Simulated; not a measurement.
# A Si vacancy in chalcopyrite CdSiP2, 63 atoms, charge −4, part 2 of 2

PAW. Earlier steps stand in the parts before.

### 4 Elastic band between the two sites

Contents of in.yaml:

```yaml
crystal:
  lattice:
    - [11.289455, -0.000062, -0.000028]
    - [-0.000062, 11.289455, -0.000028]
    - [-0.000025, -0.000025, 10.500629]
  atoms:
    - { symbol: Cd, position: [0.000772, 0.000744, 0.001276] }
    - { symbol: Cd, position: [0.001153, 0.500849, 0.988654] }
    - { symbol: Cd, position: [0.501634, 0.998873, 0.012257] }
    - { symbol: Cd, position: [0.500349, 0.499812, 0.000839] }
    - { symbol: Cd, position: [0.000715, 0.251952, 0.255167] }
    - { symbol: Cd, position: [0.002083, 0.749365, 0.254149] }
    - { symbol: Cd, position: [0.509604, 0.267039, 0.262157] }
    - { symbol: Cd, position: [0.493983, 0.734910, 0.259079] }
    - { symbol: Cd, position: [0.252710, 0.001156, 0.747852] }
    - { symbol: Cd, position: [0.265575, 0.492453, 0.742649] }
    - { symbol: Cd, position: [0.748934, 0.997996, 0.747269] }
    - { symbol: Cd, position: [0.733670, 0.507091, 0.740902] }
    - { symbol: Cd, position: [0.262464, 0.262216, 0.512843] }
    - { symbol: Cd, position: [0.257038, 0.740606, 0.490849] }
    - { symbol: Cd, position: [0.740269, 0.261771, 0.490148] }
    - { symbol: Cd, position: [0.737501, 0.739527, 0.512224] }
    - { symbol: Si, position: [0.000439, 0.000739, 0.499536] }
    - { symbol: Si, position: [0.000135, 0.500218, 0.499790] }
    - { symbol: Si, position: [0.500409, 0.000214, 0.498013] }
    - { symbol: Si, position: [0.252770, 0.002269, 0.251871] }
    - { symbol: Si, position: [0.251590, 0.512754, 0.253450] }
    - { symbol: Si, position: [0.749222, 0.999278, 0.251160] }
    - { symbol: Si, position: [0.751867, 0.490451, 0.250478] }
    - { symbol: Si, position: [0.251886, 0.250742, 0.001598] }
    - { symbol: Si, position: [0.249839, 0.750222, 0.997333] }
    - { symbol: Si, position: [0.751440, 0.249972, 0.997843] }
    - { symbol: Si, position: [0.749888, 0.750214, 0.998489] }
    - { symbol: Si, position: [0.000049, 0.251422, 0.746506] }
    - { symbol: Si, position: [0.000461, 0.748804, 0.746138] }
    - { symbol: Si, position: [0.490317, 0.249352, 0.747745] }
    - { symbol: Si, position: [0.510092, 0.746306, 0.742676] }
    - { symbol: P, position: [0.146361, 0.125847, 0.127202] }
    - { symbol: P, position: [0.141623, 0.625533, 0.118525] }
    - { symbol: P, position: [0.647946, 0.128962, 0.129848] }
    - { symbol: P, position: [0.651414, 0.622635, 0.125432] }
    - { symbol: P, position: [0.105246, 0.127026, 0.620952] }
    - { symbol: P, position: [0.106991, 0.621689, 0.626229] }
    - { symbol: P, position: [0.602752, 0.125153, 0.623654] }
    - { symbol: P, position: [0.579226, 0.611573, 0.609313] }
    - { symbol: P, position: [0.350583, 0.377063, 0.128088] }
    - { symbol: P, position: [0.352370, 0.870873, 0.128941] }
    - { symbol: P, position: [0.860445, 0.373697, 0.117535] }
    - { symbol: P, position: [0.854232, 0.873797, 0.125625] }
    - { symbol: P, position: [0.376776, 0.108821, 0.374109] }
    - { symbol: P, position: [0.381555, 0.584315, 0.386814] }
    - { symbol: P, position: [0.871745, 0.104260, 0.377519] }
    - { symbol: P, position: [0.873606, 0.603182, 0.375012] }
    - { symbol: P, position: [0.127720, 0.398378, 0.376265] }
    - { symbol: P, position: [0.127784, 0.897846, 0.377165] }
    - { symbol: P, position: [0.620766, 0.421527, 0.385381] }
    - { symbol: P, position: [0.623320, 0.892700, 0.373178] }
    - { symbol: P, position: [0.128353, 0.352020, 0.869798] }
    - { symbol: P, position: [0.123720, 0.854454, 0.871498] }
    - { symbol: P, position: [0.622536, 0.348778, 0.872834] }
    - { symbol: P, position: [0.622786, 0.856370, 0.878152] }
    - { symbol: P, position: [0.420713, 0.383677, 0.617661] }
    - { symbol: P, position: [0.397367, 0.873730, 0.623403] }
    - { symbol: P, position: [0.892928, 0.376744, 0.625960] }
    - { symbol: P, position: [0.895353, 0.871752, 0.619716] }
    - { symbol: P, position: [0.375923, 0.140732, 0.882826] }
    - { symbol: P, position: [0.377272, 0.649795, 0.873210] }
    - { symbol: P, position: [0.875485, 0.144847, 0.872071] }
    - { symbol: P, position: [0.871291, 0.646524, 0.868543] }
  symmetry: { detect: false }
kpoints:
  mp_grid: { grid: [1, 1, 1], shift: [0.25, 0.25, 0.25] }
hamiltonian:
  xc: pbesol
total_charge: -4
scf:
  occupations: { method: fermi_dirac, width: 0.01 }
neb:
  images: 5
  f_tol: 0.06
  max_iterations: 90
  relax_end_points: true
  final_atoms:
    - { symbol: Cd, position: [0.000772, 0.000744, 0.001276] }
    - { symbol: Cd, position: [0.001153, 0.500849, 0.988654] }
    - { symbol: Cd, position: [0.501634, 0.998873, 0.012257] }
    - { symbol: Cd, position: [0.500349, 0.499812, 0.000839] }
    - { symbol: Cd, position: [0.000715, 0.251952, 0.255167] }
    - { symbol: Cd, position: [0.002083, 0.749365, 0.254149] }
    - { symbol: Cd, position: [0.509604, 0.267039, 0.262157] }
    - { symbol: Cd, position: [0.493983, 0.734910, 0.259079] }
    - { symbol: Cd, position: [0.252710, 0.001156, 0.747852] }
    - { symbol: Cd, position: [0.265575, 0.492453, 0.742649] }
    - { symbol: Cd, position: [0.748934, 0.997996, 0.747269] }
    - { symbol: Cd, position: [0.733670, 0.507091, 0.740902] }
    - { symbol: Cd, position: [0.262464, 0.262216, 0.512843] }
    - { symbol: Cd, position: [0.257038, 0.740606, 0.490849] }
    - { symbol: Cd, position: [0.740269, 0.261771, 0.490148] }
    - { symbol: Cd, position: [0.737501, 0.739527, 0.512224] }
    - { symbol: Si, position: [0.000439, 0.000739, 0.499536] }
    - { symbol: Si, position: [0.000135, 0.500218, 0.499790] }
    - { symbol: Si, position: [0.500409, 0.000214, 0.498013] }
    - { symbol: Si, position: [0.252770, 0.002269, 0.251871] }
    - { symbol: Si, position: [0.251590, 0.512754, 0.253450] }
    - { symbol: Si, position: [0.749222, 0.999278, 0.251160] }
    - { symbol: Si, position: [0.751867, 0.490451, 0.250478] }
    - { symbol: Si, position: [0.251886, 0.250742, 0.001598] }
    - { symbol: Si, position: [0.249839, 0.750222, 0.997333] }
    - { symbol: Si, position: [0.751440, 0.249972, 0.997843] }
    - { symbol: Si, position: [0.749888, 0.750214, 0.998489] }
    - { symbol: Si, position: [0.000049, 0.251422, 0.746506] }
    - { symbol: Si, position: [0.000461, 0.748804, 0.746138] }
    - { symbol: Si, position: [0.490317, 0.249352, 0.747745] }
    - { symbol: Si, position: [0.500000, 0.500000, 0.500000] }
    - { symbol: P, position: [0.146361, 0.125847, 0.127202] }
    - { symbol: P, position: [0.141623, 0.625533, 0.118525] }
    - { symbol: P, position: [0.647946, 0.128962, 0.129848] }
    - { symbol: P, position: [0.651414, 0.622635, 0.125432] }
    - { symbol: P, position: [0.105246, 0.127026, 0.620952] }
    - { symbol: P, position: [0.106991, 0.621689, 0.626229] }
    - { symbol: P, position: [0.602752, 0.125153, 0.623654] }
    - { symbol: P, position: [0.579226, 0.611573, 0.609313] }
    - { symbol: P, position: [0.350583, 0.377063, 0.128088] }
    - { symbol: P, position: [0.352370, 0.870873, 0.128941] }
    - { symbol: P, position: [0.860445, 0.373697, 0.117535] }
    - { symbol: P, position: [0.854232, 0.873797, 0.125625] }
    - { symbol: P, position: [0.376776, 0.108821, 0.374109] }
    - { symbol: P, position: [0.381555, 0.584315, 0.386814] }
    - { symbol: P, position: [0.871745, 0.104260, 0.377519] }
    - { symbol: P, position: [0.873606, 0.603182, 0.375012] }
    - { symbol: P, position: [0.127720, 0.398378, 0.376265] }
    - { symbol: P, position: [0.127784, 0.897846, 0.377165] }
    - { symbol: P, position: [0.620766, 0.421527, 0.385381] }
    - { symbol: P, position: [0.623320, 0.892700, 0.373178] }
    - { symbol: P, position: [0.128353, 0.352020, 0.869798] }
    - { symbol: P, position: [0.123720, 0.854454, 0.871498] }
    - { symbol: P, position: [0.622536, 0.348778, 0.872834] }
    - { symbol: P, position: [0.622786, 0.856370, 0.878152] }
    - { symbol: P, position: [0.420713, 0.383677, 0.617661] }
    - { symbol: P, position: [0.397367, 0.873730, 0.623403] }
    - { symbol: P, position: [0.892928, 0.376744, 0.625960] }
    - { symbol: P, position: [0.895353, 0.871752, 0.619716] }
    - { symbol: P, position: [0.375923, 0.140732, 0.882826] }
    - { symbol: P, position: [0.377272, 0.649795, 0.873210] }
    - { symbol: P, position: [0.875485, 0.144847, 0.872071] }
    - { symbol: P, position: [0.871291, 0.646524, 0.868543] }
```

The run is started by

```
dft run in.yaml --threads 8 --pin off --max-ram 118750MiB --runs-dir r --events-out ev --progress --plain --backend cuda --devices 0,
```

The log of this run was not kept. Its report gave:

```csv
item,value
plane waves,26127
k points,1
bands,335
electrons,544
SCF iterations of the last step,7
free energy (eV),-163924.1264
E at zero smearing (eV),-163924.1264
Fermi energy (eV),8.429
largest force (eV/Å),0.044 on atom 39
```

Wall time 90 s (1 × NVIDIA GB300 Max-Q with 8 threads of Arm Neoverse-V2, shared host); peak host memory 3 GiB.

The converged band, image by image:

```csv
image,path (Å),energy (eV),Si31: x,y,z (Å)
0,0.00,0.000,5.758,8.427,7.800
1,0.77,0.359,5.686,8.165,7.523
2,1.53,1.645,5.392,7.817,7.118
3,2.30,2.417,4.970,7.437,6.681
4,3.55,1.726,4.881,6.526,6.158
5,4.81,1.918,5.263,5.982,5.634
6,6.07,0.000,5.792,5.656,5.285
```

At the highest image the nearest atoms to Si31 are P39 at 2.37 Å, P57 at 2.40 Å, P61 at 2.51 Å, P45 at 2.79 Å, Cd14 at 2.92 Å.

The barrier read from these images is 2.42 eV, at the single k point (¼, ¼, ¼) in a cell of 63 atoms.

### 5 HSE06 single point

Contents of in.yaml:

```yaml
crystal:
  lattice:
    - [11.289455, -0.000062, -0.000028]
    - [-0.000062, 11.289455, -0.000028]
    - [-0.000025, -0.000025, 10.500629]
  atoms:
    - { symbol: Cd, position: [0.001387, 0.001554, 0.998584] }
    - { symbol: Cd, position: [0.998943, 0.504308, 0.993466] }
    - { symbol: Cd, position: [0.513992, 0.987158, 0.002014] }
    - { symbol: Cd, position: [0.499239, 0.508952, 0.996247] }
    - { symbol: Cd, position: [0.001391, 0.253701, 0.255192] }
    - { symbol: Cd, position: [0.003995, 0.757800, 0.249201] }
    - { symbol: Cd, position: [0.505273, 0.274260, 0.265998] }
    - { symbol: Cd, position: [0.496083, 0.743650, 0.254436] }
    - { symbol: Cd, position: [0.261486, 0.990823, 0.750641] }
    - { symbol: Cd, position: [0.260345, 0.487295, 0.753339] }
    - { symbol: Cd, position: [0.739461, 0.986916, 0.762895] }
    - { symbol: Cd, position: [0.741456, 0.504016, 0.736230] }
    - { symbol: Cd, position: [0.258065, 0.254729, 0.517462] }
    - { symbol: Cd, position: [0.243477, 0.754255, 0.487999] }
    - { symbol: Cd, position: [0.746071, 0.251364, 0.505009] }
    - { symbol: Cd, position: [0.747477, 0.738816, 0.499721] }
    - { symbol: Si, position: [0.998259, 0.001617, 0.503717] }
    - { symbol: Si, position: [0.005180, 0.499274, 0.501869] }
    - { symbol: Si, position: [0.497084, 0.999239, 0.495550] }
    - { symbol: Si, position: [0.254491, 0.004945, 0.248291] }
    - { symbol: Si, position: [0.250487, 0.511895, 0.258645] }
    - { symbol: Si, position: [0.749829, 0.003469, 0.250259] }
    - { symbol: Si, position: [0.758925, 0.502643, 0.249372] }
    - { symbol: Si, position: [0.255075, 0.250423, 0.004299] }
    - { symbol: Si, position: [0.251851, 0.742749, 0.997603] }
    - { symbol: Si, position: [0.748545, 0.252507, 0.998496] }
    - { symbol: Si, position: [0.745438, 0.759889, 0.993543] }
    - { symbol: Si, position: [0.001905, 0.247100, 0.752092] }
    - { symbol: Si, position: [0.999728, 0.747726, 0.747183] }
    - { symbol: Si, position: [0.491327, 0.248557, 0.749890] }
    - { symbol: Si, position: [0.440239, 0.658743, 0.636220] }
    - { symbol: P, position: [0.145869, 0.127610, 0.126610] }
    - { symbol: P, position: [0.141367, 0.626033, 0.125199] }
    - { symbol: P, position: [0.643836, 0.133576, 0.132333] }
    - { symbol: P, position: [0.652398, 0.627738, 0.125534] }
    - { symbol: P, position: [0.107014, 0.119954, 0.630436] }
    - { symbol: P, position: [0.109266, 0.621999, 0.628056] }
    - { symbol: P, position: [0.600214, 0.119881, 0.628415] }
    - { symbol: P, position: [0.609163, 0.565127, 0.548712] }
    - { symbol: P, position: [0.353018, 0.382941, 0.128663] }
    - { symbol: P, position: [0.351564, 0.872685, 0.124192] }
    - { symbol: P, position: [0.857529, 0.374879, 0.121012] }
    - { symbol: P, position: [0.853609, 0.877675, 0.125190] }
    - { symbol: P, position: [0.377083, 0.111688, 0.372765] }
    - { symbol: P, position: [0.379432, 0.598600, 0.387107] }
    - { symbol: P, position: [0.873247, 0.106623, 0.378541] }
    - { symbol: P, position: [0.887942, 0.604888, 0.369938] }
    - { symbol: P, position: [0.130819, 0.394984, 0.380517] }
    - { symbol: P, position: [0.123643, 0.906375, 0.373157] }
    - { symbol: P, position: [0.639004, 0.419711, 0.393863] }
    - { symbol: P, position: [0.625873, 0.896056, 0.373710] }
    - { symbol: P, position: [0.125100, 0.350419, 0.878703] }
    - { symbol: P, position: [0.124510, 0.850314, 0.874080] }
    - { symbol: P, position: [0.621374, 0.353959, 0.872355] }
    - { symbol: P, position: [0.610805, 0.830673, 0.863540] }
    - { symbol: P, position: [0.415291, 0.379250, 0.618843] }
    - { symbol: P, position: [0.405395, 0.867550, 0.619848] }
    - { symbol: P, position: [0.900475, 0.373699, 0.628437] }
    - { symbol: P, position: [0.892815, 0.872199, 0.623549] }
    - { symbol: P, position: [0.379670, 0.139117, 0.885916] }
    - { symbol: P, position: [0.376364, 0.652419, 0.865002] }
    - { symbol: P, position: [0.870680, 0.144040, 0.872550] }
    - { symbol: P, position: [0.869127, 0.647429, 0.869820] }
  symmetry: { detect: false }
kpoints:
  mp_grid: { grid: [1, 1, 1], shift: [0.25, 0.25, 0.25] }
hamiltonian:
  xc: hse06
total_charge: -4
scf:
  occupations: { method: fermi_dirac, width: 0.01 }
output:
  forces: true
  eigenvalues: true
  populations: true
  charged_corrections: { epsilon: 10 }
  eigenstates: { kpoints: [[0.25, 0.25, 0.25]], e_range: [-6.0, 6.0], localisation: true }
```

The run is started by

```
dft run in.yaml --threads 8 --pin off --max-ram 118750MiB --runs-dir r --events-out ev --progress --plain --backend cuda --devices 0,
```

Only the run's report was kept, not its log:

```csv
item,value
plane waves,26127
k points,1
bands,335
electrons,544
SCF iterations,25
outer exchange loops,3
free energy (eV),-165848.7311
E at zero smearing (eV),-165848.7311
Fermi energy (eV),8.584
largest force (eV/Å),0.343 on atom 50
monopole term (eV),2.961
```

Run time: 33 s. Hardware: 1 × NVIDIA GB300 Max-Q with 8 threads of Arm Neoverse-V2, shared host; peak host memory 4.3 GiB.

Spacing of the frontier levels at the single k point (¼, ¼, ¼): 1.02 eV (8.073 to 9.095 eV). This point lies off Γ, so the spacing can exceed the gap by much.

The states next to the gap (eigenstates.tsv), from the top filled level:

```csv
level (eV),spin,filling,atoms sharing it,main element,its share,largest atom
-0.58,both,2.00,15.4,P,0.72,P56 (0.17)
0.00,both,2.00,15.9,P,0.60,Si31 (0.14)
1.02,both,0.00,15.5,P,0.51,Si31 (0.19)
1.61,both,0.00,56.1,P,0.44,–
```

### 6 Outcome

This closing draws on all 2 parts.

```
                   level         time  top filled to lowest empty (eV)
      PBEsol, relaxation  7.4 s (GPU)                             1.33
                   HSE06   31 s (GPU)                             2.00
HSE06, at the band's top   33 s (GPU)                             1.02
```

| quantity | value |
| --- | --- |
| relaxation | 5 recorded steps, 2.02 eV gained |
| largest shift | 0.37 Å (P39) |
| barrier forwards, backwards | 2.42, 2.42 eV |
| jump | Si by 3.74 Å |
| band iterations | 19 |
| top less start by HSE06 | 2.95 eV |

**Reading.** Relaxation gains 2.02 eV, with shifts up to 0.37 Å (P39). The PBEsol barrier is 2.42 eV forwards and 2.42 eV back, about 93 times kT at 300 K, without charge corrections. The cell's size and k points aren't converged for it. The top is a first-order saddle. On the same two geometries HSE06 gives 2.95 eV. At the same k points, PBEsol gives a spacing 0.67 eV smaller than the 2.00 eV of HSE06. In a defect cell this spacing can involve defect levels, so it need not be the gap.
